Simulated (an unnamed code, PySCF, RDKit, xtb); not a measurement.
# HfH3SeO2F: which of the isomers drawn lies lowest?

Which of a sample of isomers of HfH3SeO2F is the most stable in the gas at 298.15 K, and what are its properties? The sample is small against all isomers, and the most stable one of this formula need not be in it. One structure proposed beforehand is put among the starts (marked given), to see whether the search confirms or beats it.

Plan: many cheap relaxations first (GFN2-xTB), then density-functional screening, relaxation at B3LYP-D3(BJ)/def2-SVP, vibrations (at GFN2-xTB) and a final energy. The numbers are computed, not measured.

5 further runs of the same task are left out: 1 that didn't finish, 4 set aside as unsound or not needed.

## 1. Possible bonding patterns

Isomers were drawn by moving bonds and hydrogen atoms under normal valences; this is a sample, not all of them. O–O, O–halogen and N–halogen bonds and N–N–N chains are not drawn. That gives 1 candidate.

```tsv
label	SMILES	spin
c401	[OH][Hf]([OH])([F])[SeH]	singlet
```

Candidates are built by distance geometry, with a force field where one applies, in up to four conformers (letters a to d). 3 starts with atoms placed at random are added, to find patterns that the rules miss. 12 more come from a given structure, shaken or with two atoms exchanged.

## 2. Cheap relaxation of all starts

All 17 starts are relaxed the same way. One of them, c460 (given structure shaken), in full:

start.xyz reads:

```xyz
8
c460
F     -0.354588    -1.876582     0.850058
Hf    -0.056849    -0.331214     0.151855
O     -1.540191     0.604375     0.947934
O      1.393719    -0.385597     0.207790
Se    -1.414442    -1.359730    -1.980494
H     -0.730694     2.393266     1.615187
H      1.549508    -0.602957     1.182866
H     -0.762125     0.169030    -2.810430
```

Run with:

```
$ xtb start.xyz --gfn 2 --opt
```

Standard output (excerpt; [...] marks lines left out):

```text
* xtb version 6.7.1
[...]
          :  # basis functions                  35          :
[...]
          :  # electrons                        32          :
[...]
          :  Hamiltonian                  GFN2-xTB          :
[...]
          :  net charge                          0          :
          :  unpaired electrons                  0          :
[...]
   *** convergence criteria satisfied after 27 iterations ***
[...]
   *** GEOMETRY OPTIMIZATION CONVERGED AFTER 42 ITERATIONS ***
[...]
   *** convergence criteria satisfied after 3 iterations ***
[...]
         ::                     SUMMARY                     ::
         :::::::::::::::::::::::::::::::::::::::::::::::::::::
         :: total energy             -19.257856156603 Eh    ::
         :: gradient norm              0.000477657327 Eh/a0 ::
         :: HOMO-LUMO gap              3.711263797540 eV    ::
         ::.................................................::
         :: SCC energy               -19.330148698441 Eh    ::
         :: -> isotropic ES            0.065796102001 Eh    ::
         :: -> anisotropic ES         -0.014765136815 Eh    ::
         :: -> anisotropic XC         -0.004318025063 Eh    ::
         :: -> dispersion             -0.004081373993 Eh    ::
         :: repulsion energy           0.072292541838 Eh    ::
         :: add. restraining           0.000000000000 Eh    ::
         :: total charge               0.000000000000 e     ::
         :::::::::::::::::::::::::::::::::::::::::::::::::::::
[...]
        16        2.0000           -0.4130516             -11.2397 (HOMO)
        17                         -0.2766652              -7.5284 (LUMO)
[...]
     #   Z          covCN         q      C6AA      α(0)
     1   9 F        0.638    -0.444    14.119     4.434
     2  72 Hf       3.233     1.164   129.912    24.536
     3   8 O        1.503    -0.626    25.921     6.866
     4   8 O        1.503    -0.624    25.881     6.860
     5  34 Se       1.731    -0.351   247.652    27.424
     6   1 H        0.974     0.326     0.634     1.244
     7   1 H        1.029     0.329     0.625     1.235
     8   1 H        0.926     0.225     0.981     1.549
[...]
     #   Z sym  total        # sym  WBO       # sym  WBO       # sym  WBO
 ---------------------------------------------------------------------------
     1   9 F    0.968 --     2 Hf   0.799
     2  72 Hf   3.803 --     5 Se   0.981     4 O    0.957     3 O    0.957
                             1 F    0.799
     3   8 O    2.011 --     2 Hf   0.957     6 H    0.845
     4   8 O    2.016 --     2 Hf   0.957     7 H    0.844
     5  34 Se   2.096 --     2 Hf   0.981     8 H    0.904
     6   1 H    0.893 --     3 O    0.845
     7   1 H    0.891 --     4 O    0.844
     8   1 H    0.949 --     5 Se   0.904
 ---------------------------------------------------------------------------
[...]
molecular dipole:
                 x           y           z       tot (Debye)
 q only:        0.175       0.799      -0.250
   full:        0.452       1.040       1.289       4.362
molecular quadrupole (traceless):
[...]
          | TOTAL ENERGY              -19.257856156603 Eh   |
          | GRADIENT NORM               0.000477657327 Eh/α |
          | HOMO-LUMO GAP               3.711263797540 eV   |
           -------------------------------------------------
[...]
```

## 3. What the search left

17 of the 17 relaxations converged; 2 ended on a minimum already found. 15 distinct structures remain:

```tsv
label	start	SMILES after	spin	energy (kcal/mol)	note
c945	altered	[OH][Hf]([OH])([F])[SeH]	singlet	0.0	
c147	altered	[OH][Hf]([OH])([F])[SeH]	singlet	0.0	
c401a	given	[OH][Hf]([OH])([F])[SeH]	singlet	0.1	
c328	altered	[OH][Hf]([OH])([F])[SeH]	singlet	0.1	
c916	altered	[OH][Hf]([OH])([F])[SeH]	singlet	0.1	
c527	altered	[OH][Hf]([OH])([F])[SeH]	singlet	0.2	
c460	altered	[OH][Hf]([OH])([F])[SeH]	singlet	0.2	
c877	random	[OH][Hf]([OH2])([F])[Se] ‡	singlet	3.8	
c018	altered	[OH][HfH]1([F])[OH][Se]1 ‡	singlet	8.6	
c854	altered	[OH][HfH]([OH])([F])[Se] ‡	triplet	31.1	
c074	altered	[O][HfH]([OH])([F])[SeH] ‡	triplet	69.2	
c062	altered	[OH][Hf]1([F])([SeH])[H][O]1 ‡	triplet	74.9	
c621	altered	[OH][Hf]1([F])([SeH])[H][O]1 ‡	triplet	75.1	
c937	random	[FH].[OH][Se][O][HfH] ‡	singlet	123.9	loosely bound
c492	random	[O][OH][Hf]([F])[SeH2] ‡	singlet	128.1
```

‡ marks the bonded skeleton alone, with all bonds drawn single: no Lewis structure was assigned that passes a check against the bond lengths.

GFN2-xTB has no spin polarisation, so it can't rank spin states and is rough for open shells.

## 4. Single points on the low minima

A choice of the minima (the low ones first, few conformers of a pattern, up to a cap) and the lowest that fell apart get a single point at r2SCAN-D4/def2-SVP on the tight-binding geometry. The lowest singlets are also tried as triplets at the same geometry (label ending in t). Within 30 kcal/mol but not screened, among others: c401a, c328, c916, c527, c460. The first, c945:

input.yaml reads:

```yaml
crystal:
  periodic: [false, false, false]
  atoms:
    - symbol: F
      position_ang: [-1.157192, -1.238817, 0.793656]
    - symbol: Hf
      position_ang: [0.015517, -0.222652, -0.251118]
    - symbol: O
      position_ang: [-0.561301, 1.480738, 0.197268]
    - symbol: O
      position_ang: [1.578116, -0.784095, 0.567325]
    - symbol: Se
      position_ang: [-0.205281, -0.538930, -2.670109]
    - symbol: H
      position_ang: [-0.855968, 1.553861, 1.112162]
    - symbol: H
      position_ang: [1.428882, -1.074461, 1.475028]
    - symbol: H
      position_ang: [-0.764851, 0.738491, -3.015516]
basis:
  gaussian: {orbitals: def2-SVP}
hamiltonian: {xc: r2scan, dispersion: d4}
scf: {lower_state_search: off}
```

Run with:

```
$ dft run input.yaml --threads 2 --pin off --max-ram 4350MiB --events-out events.jsonl --progress --plain --runs-dir runs
```

Standard output (excerpt; [...] marks lines left out):

```text
Warning: RAYON_NUM_THREADS=2 ignored (pool sized by the plan → 2); use --threads N
Functional definition: r2SCAN
  name "r2SCAN"
[...]
1268 factors; their error is unknown
[...]
mean field -73506.47345699 eV, -2701.3130750671 hartree, gradient 3.9e-6 eV, S^2 0.000000; 0 other end points of the search recorded, 0 dependent functions left out
reference -73506.47348300 eV, -2701.3130760229 hartree; 37, 37 occupied and 84, 84 virtual orbitals, 1268 factors
Total energy: -73506.51474556 eV, -2701.3145923941 hartree
Checks for a lower state left out: stability, starts, cluster_reference, orbital_swaps, neighbouring_geometries, increment
```

Wall time 7.8 s (2 threads of AMD EPYC (Zen 3), shared host).

Relative energies in kcal/mol, each column from its lowest structure that stays in one piece:

```tsv
label	SMILES	spin	GFN2-xTB	r2SCAN-D4/def2-SVP
c147	[OH][Hf]([OH])([F])[SeH]	singlet	0.0	0.0
c945	[OH][Hf]([OH])([F])[SeH]	singlet	0.0	0.6
c877	[OH][Hf]([OH2])([F])[Se] ‡	singlet	3.8	36.1
c018	[OH][HfH]1([F])[OH][Se]1 ‡	singlet	8.6	56.6
c854	[OH][HfH]([OH])([F])[Se] ‡	triplet	31.1	72.4
c877t	[OH][Hf]([OH2])([F])[Se] ‡	triplet	–	87.1
c147t	[OH][Hf]([OH])([F])[SeH]	triplet	–	108.2
```

‡ marks the bonded skeleton alone, with all bonds drawn single: no Lewis structure was assigned that passes a check against the bond lengths.

Measured from c147, GFN2-xTB misplaces c018 by 48 kcal/mol against r2SCAN-D4/def2-SVP, so minima dropped on its energies alone could hide the lowest isomer.

## 5. Relaxing the best candidates

3 candidates are relaxed at B3LYP-D3(BJ)/def2-SVP (chosen among the lowest in one piece). The first, c147:

input.yaml reads:

```yaml
crystal:
  periodic: [false, false, false]
  atoms:
    - {symbol: F, position_ang: [-0.419045, -1.703669, 1.092971]}
    - {symbol: Hf, position_ang: [0.271184, -0.392218, -0.045800]}
    - {symbol: O, position_ang: [-0.493976, 1.178396, 0.574869]}
    - {symbol: O, position_ang: [2.032614, -0.575006, 0.492488]}
    - {symbol: Se, position_ang: [-0.269647, -0.745021, -2.407513]}
    - {symbol: H, position_ang: [-0.465100, 1.313897, 1.528451]}
    - {symbol: H, position_ang: [2.092671, -0.956112, 1.376381]}
    - {symbol: H, position_ang: [-0.894272, 0.502744, -2.738947]}
basis:
  gaussian:
    orbitals: def2-SVP
hamiltonian:
  xc: {name: B3LYP}
  dispersion: d3bj
scf:
  lower_state_search: "off"
relax:
  f_tol: 0.006
```

Run with:

```
$ dft run input.yaml --threads 2 --pin off --max-ram 4350MiB --events-out events.jsonl --progress --plain --runs-dir runs
```

Standard output (excerpt; [...] marks lines left out):

```text
Warning: RAYON_NUM_THREADS=2 ignored (pool sized by the plan → 2); use --threads N
[...]
Functional definition: B3LYP
  name "B3LYP"
[...]
1252 factors; integrals over basis functions are off by at most 2.6e-4 eV
[...]
mean field -73510.40209192 eV, -2701.4574497378 hartree, gradient 5.6e-6 eV, S^2 0.000000; 0 other end points of the search recorded, 0 dependent functions left out
[...]
reference -73510.40240327 eV, -2701.4574611800 hartree; 37, 37 occupied and 84, 84 virtual orbitals, 1252 factors
relax step   1: F+E_penalty+E_count = -73510.71834273 eV  Δ(F+E_penalty+E_count) = +0.000e0 eV  max|allowed force component| = 3.296e0 eV/Å  Δτ_max = 0.0000 Å  (16 SCF iters, accepted)
[...]
relax step   4: F+E_penalty+E_count = -73511.61562768 eV  Δ(F+E_penalty+E_count) = -5.001e-2 eV  max|allowed force component| = 1.508e0 eV/Å  Δτ_max = 0.1938 Å  (19 SCF iters, accepted)
[...]
Total energy: -73511.89432942 eV, -2701.5122884545 hartree
Atom 0 at    -0.999372    -1.888243     0.750072 Å, force    -0.000896    -0.000628    -0.000274 eV/Å
Atom 1 at     0.186052    -0.484261     0.175590 Å, force    -0.000173    -0.002657    -0.002210 eV/Å
Atom 2 at    -0.486616     1.174455     0.872968 Å, force    -0.001378     0.002963     0.000650 eV/Å
Atom 3 at     2.000656    -0.870742     0.663521 Å, force     0.000804    -0.000626     0.000406 eV/Å
Atom 4 at     0.212598    -0.381255    -2.435759 Å, force     0.003300    -0.000486     0.000526 eV/Å
Atom 5 at    -0.723450     2.023616     1.247619 Å, force     0.000754    -0.000158    -0.000224 eV/Å
Atom 6 at     2.871546    -0.986589     1.046495 Å, force     0.000569     0.000864     0.000036 eV/Å
Atom 7 at    -1.206984     0.036030    -2.447606 Å, force    -0.002979     0.000727     0.001092 eV/Å
Dipole moment:     0.288607     0.456848     0.511475 e Å
Checks for a lower state left out: stability, starts, cluster_reference, orbital_swaps, neighbouring_geometries, increment
```

Wall time 2.8 min (2 threads of AMD EPYC (Zen 3), shared host).

Energy change by step (eV): 0.0000, -0.7168, -0.8473, -0.8973, -1.0689, -1.1368, -1.1428, -1.1671, -1.1741, -1.1737, -1.1749, -1.1756, -1.1757.

After the run. Bond lengths: F1–Hf2 1.925 Å, Hf2–O3 1.921 Å, Hf2–O4 1.918 Å, Hf2–Se5 2.614 Å, O3–H6 0.958 Å, O4–H7 0.958 Å, Se5–H8 1.480 Å. Angles: F1–Hf2–O3 107.8°, F1–Hf2–O4 111.1°, F1–Hf2–Se5 109.5°, O3–Hf2–O4 114.4°, O3–Hf2–Se5 109.4°, O4–Hf2–Se5 104.6°, Hf2–O3–H6 173.7°, Hf2–O4–H7 170.2°, Hf2–Se5–H8 90.5°.

## 6. Ranking at B3LYP-D3(BJ)/def2-SVP

```tsv
label	spin	r2SCAN-D4/def2-SVP (kcal/mol)	B3LYP-D3(BJ)/def2-SVP, relaxed (kcal/mol)	time	note
c147	singlet	0.0	0.0	2.8 min	
c945	singlet	0.6	0.0	2.3 min	same minimum as c147
c877	singlet	36.1	28.3	9.7 min
```

c147: Bond lengths: F1–Hf2 1.925 Å, Hf2–O3 1.921 Å, Hf2–O4 1.918 Å, Hf2–Se5 2.614 Å, O3–H6 0.958 Å, O4–H7 0.958 Å, Se5–H8 1.480 Å. Angles: F1–Hf2–O3 107.8°, F1–Hf2–O4 111.1°, F1–Hf2–Se5 109.5°, O3–Hf2–O4 114.4°, O3–Hf2–Se5 109.4°, O4–Hf2–Se5 104.6°, Hf2–O3–H6 173.7°, Hf2–O4–H7 170.2°, Hf2–Se5–H8 90.5°.

c945: Bond lengths: F1–Hf2 1.925 Å, Hf2–O3 1.921 Å, Hf2–O4 1.918 Å, Hf2–Se5 2.613 Å, O3–H6 0.958 Å, O4–H7 0.958 Å, Se5–H8 1.480 Å. Angles: F1–Hf2–O3 107.8°, F1–Hf2–O4 111.2°, F1–Hf2–Se5 109.4°, O3–Hf2–O4 114.4°, O3–Hf2–Se5 109.4°, O4–Hf2–Se5 104.6°, Hf2–O3–H6 173.7°, Hf2–O4–H7 170.1°, Hf2–Se5–H8 90.4°.

c877: Bond lengths: F1–Hf2 1.937 Å, Hf2–O3 2.240 Å, Hf2–O4 1.943 Å, Hf2–Se5 2.402 Å, O3–H6 0.970 Å, O3–H7 0.982 Å, O4–H8 0.963 Å. Angles: F1–Hf2–O3 117.3°, F1–Hf2–O4 114.0°, F1–Hf2–Se5 114.9°, O3–Hf2–O4 104.5°, O3–Hf2–Se5 91.4°, O4–Hf2–Se5 112.3°, Hf2–O3–H6 130.4°, Hf2–O3–H7 99.3°, Hf2–O4–H8 143.0°, H6–O3–H7 109.4°.

## 7. Are they minima? Harmonic frequencies

The lowest few in one piece go on as finalists. In this search the thermal terms come from GFN2-xTB at its own nearest minimum. The first, c147:

start.xyz reads:

```xyz
8
c147
F     -0.999372    -1.888243     0.750072
Hf     0.186052    -0.484261     0.175590
O     -0.486616     1.174455     0.872968
O      2.000656    -0.870742     0.663521
Se     0.212598    -0.381255    -2.435759
H     -0.723450     2.023616     1.247619
H      2.871546    -0.986589     1.046495
H     -1.206984     0.036030    -2.447606
```

Run with:

```
$ xtb start.xyz --gfn 2 --ohess tight
```

Standard output (excerpt; [...] marks lines left out):

```text
* xtb version 6.7.1
[...]
          :  # basis functions                  35          :
[...]
          :  # electrons                        32          :
[...]
          :  Hamiltonian                  GFN2-xTB          :
[...]
          :  net charge                          0          :
          :  unpaired electrons                  0          :
[...]
   *** convergence criteria satisfied after 20 iterations ***
[...]
   *** GEOMETRY OPTIMIZATION CONVERGED AFTER 37 ITERATIONS ***
[...]
   *** convergence criteria satisfied after 3 iterations ***
[...]
         ::                     SUMMARY                     ::
         :::::::::::::::::::::::::::::::::::::::::::::::::::::
         :: total energy             -19.258180848923 Eh    ::
         :: gradient norm              0.000406143305 Eh/a0 ::
         :: HOMO-LUMO gap              3.651977012179 eV    ::
         ::.................................................::
         :: SCC energy               -19.330081420914 Eh    ::
         :: -> isotropic ES            0.066336575038 Eh    ::
         :: -> anisotropic ES         -0.014914964846 Eh    ::
         :: -> anisotropic XC         -0.004400580871 Eh    ::
         :: -> dispersion             -0.004104838327 Eh    ::
         :: repulsion energy           0.071900571992 Eh    ::
         :: add. restraining           0.000000000000 Eh    ::
         :: total charge              -0.000000000000 e     ::
         :::::::::::::::::::::::::::::::::::::::::::::::::::::
[...]
        16        2.0000           -0.4127055             -11.2303 (HOMO)
        17                         -0.2784980              -7.5783 (LUMO)
[...]
     #   Z          covCN         q      C6AA      α(0)
     1   9 F        0.638    -0.444    14.125     4.435
     2  72 Hf       3.269     1.159   130.108    24.554
     3   8 O        1.503    -0.632    26.067     6.885
     4   8 O        1.503    -0.626    25.932     6.867
     5  34 Se       1.731    -0.335   247.097    27.394
     6   1 H        1.011     0.327     0.632     1.242
     7   1 H        1.028     0.329     0.626     1.236
     8   1 H        0.925     0.223     0.990     1.556
[...]
          | TOTAL ENERGY              -19.258180848925 Eh   |
          | TOTAL ENTHALPY            -19.216416550094 Eh   |
          | TOTAL FREE ENERGY         -19.265168138175 Eh   |
          | GRADIENT NORM               0.000406151480 Eh/α |
[...]
```

## 8. Zero-point energy and free-energy terms

As xtb prints them, at 298.15 K, with its own treatment of low modes:

```tsv
label	SMILES	spin	lowest mode (cm⁻¹)	zero-point (kcal/mol)	G − E (kcal/mol)
c147	[OH][Hf]([OH])([F])[SeH] ‡	singlet	52	19.2	-4.4
c877	[OH][Hf]([OH2])([F])[Se] ‡	singlet	47	21.9	-1.6
```

‡ marks the bonded skeleton alone, with all bonds drawn single: no Lewis structure was assigned that passes a check against the bond lengths.

## 9. Energies at the top level

Each finalist gets a single point at CCSD(T)/def2-SVP + MP2/def2-TZVPP - MP2/def2-SVP.

c147, CCSD(T)/def2-SVP:

input.yaml reads:

```yaml
crystal:
  periodic: [false, false, false]
  atoms:
    - symbol: F
      position_ang: [-0.999372, -1.888243, 0.750072]
    - symbol: Hf
      position_ang: [0.186052, -0.484261, 0.175590]
    - symbol: O
      position_ang: [-0.486616, 1.174455, 0.872968]
    - symbol: O
      position_ang: [2.000656, -0.870742, 0.663521]
    - symbol: Se
      position_ang: [0.212598, -0.381255, -2.435759]
    - symbol: H
      position_ang: [-0.723450, 2.023616, 1.247619]
    - symbol: H
      position_ang: [2.871546, -0.986589, 1.046495]
    - symbol: H
      position_ang: [-1.206984, 0.036030, -2.447606]
basis:
  gaussian:
    orbitals: def2-SVP
correlation:
  method: ccsd_t
  frozen_orbitals: {Se: 9, F: 1, O: 1, H: 0, Hf: 0}
```

Run with:

```
$ dft run input.yaml --threads 2 --pin off --max-ram 4350MiB --events-out events.jsonl --progress --plain --runs-dir runs
```

Standard output (excerpt; [...] marks lines left out):

```text
Warning: RAYON_NUM_THREADS=2 ignored (pool sized by the plan → 2); use --threads N
Functional definition: HF
  name "HF"
[...]
1172 factors; integrals over basis functions are off by at most 1.1e-3 eV
[...]
mean field -73416.52167237 eV, -2698.0074079540 hartree, gradient 1.2e-6 eV, S^2 0.000000; 0 other end points of the search recorded, 0 dependent functions left out
12 core orbitals not correlated: weight in the atoms' cores, before any rotation towards them, 1.000 or more for the frozen orbitals, at most 0.000 for the correlated occupied ones
reference -73416.52167237 eV, -2698.0074079540 hartree; 25, 25 occupied and 84, 84 virtual orbitals, 1172 factors
second order -27.90711944 eV of doubles, -0.00000000 eV of singles
cycle   1  -27.27182610 eV  change    6.4e-1 eV  update   1.6e-1
[...]
cycle   9  -28.13680666 eV  change   -4.2e-5 eV  update   3.1e-5
perturbative correction -0.73719969 eV, -0.0270915890 hartree
Total energy: -73445.39567873 eV, -2699.0685081160 hartree
```

Run time: 85 s. Hardware: 2 threads of AMD EPYC (Zen 3), shared host; peak memory 0.81 GiB.

## 10. c147 at MP2/def2-TZVPP

input.yaml reads:

```yaml
crystal:
  periodic: [false, false, false]
  atoms:
    - {symbol: F, position_ang: [-0.999372, -1.888243, 0.750072]}
    - {symbol: Hf, position_ang: [0.186052, -0.484261, 0.175590]}
    - {symbol: O, position_ang: [-0.486616, 1.174455, 0.872968]}
    - {symbol: O, position_ang: [2.000656, -0.870742, 0.663521]}
    - {symbol: Se, position_ang: [0.212598, -0.381255, -2.435759]}
    - {symbol: H, position_ang: [-0.723450, 2.023616, 1.247619]}
    - {symbol: H, position_ang: [2.871546, -0.986589, 1.046495]}
    - {symbol: H, position_ang: [-1.206984, 0.036030, -2.447606]}
basis:
  gaussian:
    orbitals: def2-TZVPP
total_charge: 0
correlation:
  method: mp2
  frozen_orbitals: {Se: 9, F: 1, O: 1, H: 0, Hf: 0}
```

Run with:

```
$ dft run input.yaml --threads 2 --pin off --max-ram 4350MiB --events-out events.jsonl --progress --plain --runs-dir runs
```

Standard output:

```text
Warning: RAYON_NUM_THREADS=2 ignored (pool sized by the plan → 2); use --threads N
[... 2 set-up lines as earlier in the session ...]
  exchange = exact_x
  correlation = 0
1538 factors; integrals over basis functions are off by at most 9.1e-4 eV
mean field evaluation 1: about -73426.5269 eV, gradient 6.4e1 eV
mean field evaluation 2: about -73426.6825 eV, gradient 6.5e1 eV
mean field evaluation 4: about -73433.7271 eV, gradient 2.9e0 eV
mean field evaluation 8: about -73433.7993 eV, gradient 2.9e-1 eV
mean field -73433.79989500 eV, -2698.6423709238 hartree, gradient 2.1e-6 eV, S^2 0.000000; 0 other end points of the search recorded, 0 dependent functions left out
12 core orbitals not correlated: weight in the atoms' cores, before any rotation towards them, 1.000 or more for the frozen orbitals, at most 0.000 for the correlated occupied ones
reference -73433.79989500 eV, -2698.6423709238 hartree; 25, 25 occupied and 202, 202 virtual orbitals, 1538 factors
second order -36.18062354 eV of doubles, -0.00000000 eV of singles
Total energy: -73469.98051854 eV, -2699.9719843148 hartree
```

It took 21 s on 2 threads of AMD EPYC (Zen 3), shared host; peak memory 0.61 GiB.

[end of part 1 of 2]
